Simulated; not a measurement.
This script for a relaxed scan of one distance of AsH3OSi, SMILES O1[SiH2][AsH]1 with the DFT code, driven from Python holds a mistake.

The script, `run_relaxed_scan.py`:
```python
# -*- coding: utf-8 -*-
"""One bond of AsH3OSi held at set lengths while the rest relaxes."""

import logging
import sys

import dft
import numpy as np

logging.basicConfig(stream=sys.stdout, format="%(levelname)s %(message)s")
log = logging.getLogger("run")
log.setLevel(logging.INFO)

geometry_ang = [
    ("O", (0.7422, -1.0753, 0.1423)),
    ("Si", (-0.3385, 0.0254, -0.7344)),
    ("As", (-0.2914, -0.3156, 1.5345)),
    ("H", (-1.2789, -0.7186, -1.4799)),
    ("H", (0.4138, 1.1833, -1.2555)),
    ("H", (0.7949, 0.8367, 1.7467)),
]
system = dft.Crystal.molecule()
for symbol, xyz in geometry_ang:
    system = system.atom(symbol, xyz)

calc = (
    system.calculation()
    .basis(gaussian="def2-SVP")
    .functional("HF")
    .charge(1)
)
symbols = [site.symbol for site in system.cartesian_sites]
pairs = [(0, 1), (0, 2), (1, 2), (1, 3), (1, 4), (2, 5)]
print("held (A)   E (eV)        ", "  ".join(f"{symbols[i]}{i}-{symbols[j]}{j}" for i, j in pairs))
for length in [2.11, 2.29, 2.48, 2.75, 3.1]:
    summary = calc.relax(constraints=[dft.DistanceConstraint((1, 2), at=length)], force_tolerance=0.02, max_steps=60).run(threads=1).report
    xyz = np.array(summary["positions_ang"])
    print(f"{length:6.2f} {summary['free_energy_ev']:14.5f}  ", "  ".join(f"{np.linalg.norm(xyz[i] - xyz[j]):.3f}" for i, j in pairs))
```

```console
$ python run_relaxed_scan.py
held (A)   E (eV)         O0-Si1  O0-As2  Si1-As2  Si1-H3  Si1-H4  As2-H5
DeckWarning: relax.constraints: the input's atoms, or those drawn, lie off the distances that are held; a relaxation that starts there is brought onto them ahead of its first SCF, by positions alone, [...]
  2.11   -70721.76134   1.654  1.757  2.110  1.456  1.457  1.493
  2.29   -70722.36311   1.628  1.793  2.290  1.455  1.456  1.497
  2.48   -70722.68285   1.599  1.827  2.480  1.455  1.455  1.502
  2.75   -70723.07531   1.548  1.836  2.750  1.456  1.455  1.500
  3.10   -70723.57740   1.546  1.842  3.100  1.455  1.458  1.518
```
(Warnings from the package without file and line, shortened, repeats left out.)

No error stopped it. What is wrong with the input all the same?

The fault: the net charge is wrong for this system. The correction:

```diff
--- before
+++ after
@@ -29,3 +29,2 @@
     .functional("HF")
-    .charge(1)
 )
```

With that change:

```console
$ python run_relaxed_scan.py
held (A)   E (eV)         O0-Si1  O0-As2  Si1-As2  Si1-H3  Si1-H4  As2-H5
DeckWarning: relax.constraints: the input's atoms, or those drawn, lie off the distances that are held; a relaxation that starts there is brought onto them ahead of its first SCF, by positions alone, an atom by 9.24e-2 Å at the most. With the symmetry detection on, the symmetry is detected on the input's atoms as so [...]
  2.11   -70730.12316   1.641  1.862  2.110  1.472  1.472  1.515
  2.29   -70730.42747   1.643  1.890  2.290  1.470  1.470  1.516
  2.48   -70730.19324   1.636  1.930  2.480  1.467  1.467  1.516
  2.75   -70729.48346   1.604  2.030  2.750  1.464  1.465  1.515
  3.10   -70728.72004   1.548  2.207  3.100  1.464  1.464  1.516
```
(Warnings from the package without file and line, shortened, repeats left out.)

Notes:
- Total energies depend on the basis set; only differences at equal settings carry meaning.
- The energies are electronic: no zero-point or thermal terms, and the basis set is short of its limit.
- The whole script took 65 s on 1 thread of Arm Neoverse V2, on a shared host, peak memory 0.25 GiB.
